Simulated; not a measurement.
This script drives the program, Python API.

`run_bend.py`
```python
import dft as az
from ase import Atoms

BASIS = "cc-pVDZ"
XC = "r2scan0"
FMAX = 0.02

atoms = Atoms(["O", "C", "Al", "O", "H", "H", "H"], positions=[
    (-1.1454, -1.9817, 0.7109),
    (-0.7241, -1.1899, -0.1389),
    (0.4015, 0.3058, 0.4045),
    (1.218, 1.4435, -0.8454),
    (-0.9338, -1.3497, -1.2071),
    (0.7496, 0.5512, 1.9652),
    (0.4955, 2.1528, -0.9349),
])

first = (
    az.Crystal.molecule_from_ase(atoms).calculation()
    .basis(gaussian=BASIS)
    .functional(XC)
    .scf(lower_state_search="off")
    .relax(force_tolerance=FMAX, max_steps=80)
)
atoms.positions = first.run().report["positions_ang"]

rows = []
for angle in [90, 100, 110, 120, 135, 150, 165, 179]:
    bent = atoms.copy()
    bent.set_angle(2, 3, 6, angle, indices=[6])
    model = (
        az.Crystal.molecule_from_ase(bent).calculation()
        .basis(gaussian=BASIS)
        .functional(XC)
        .scf(lower_state_search="off")
    )
    rows.append((angle, model.run().report["free_energy_ev"]))
floor = min(e for _, e in rows)
for angle, e in rows:
    print(f"angle Al2-O3-H6 = {angle:3d} deg   {1000 * (e - floor):9.1f} meV")
```

It is started by `python run_bend.py`. Estimate its wall time and peak memory on 1 thread of Arm Neoverse V2, with other jobs on the host.

It took about 49 s, with a peak of 0.21 GiB, for 9 runs of the engine.

```console
$ python run_bend.py
angle Al2-O3-H6 =  90 deg       338.8 meV
angle Al2-O3-H6 = 100 deg       149.6 meV
angle Al2-O3-H6 = 110 deg        43.5 meV
angle Al2-O3-H6 = 120 deg         0.0 meV
angle Al2-O3-H6 = 135 deg        14.5 meV
angle Al2-O3-H6 = 150 deg        77.7 meV
angle Al2-O3-H6 = 165 deg       143.1 meV
angle Al2-O3-H6 = 179 deg       176.8 meV
```

These settings explore the input space; basis and method may be short of convergence. The scan is rigid, and the energies are electronic, in a modest basis. The zero is the lowest point of the grid, which needn't be the minimum.

(Lines on the test bed's own set-up are left out of the output.)
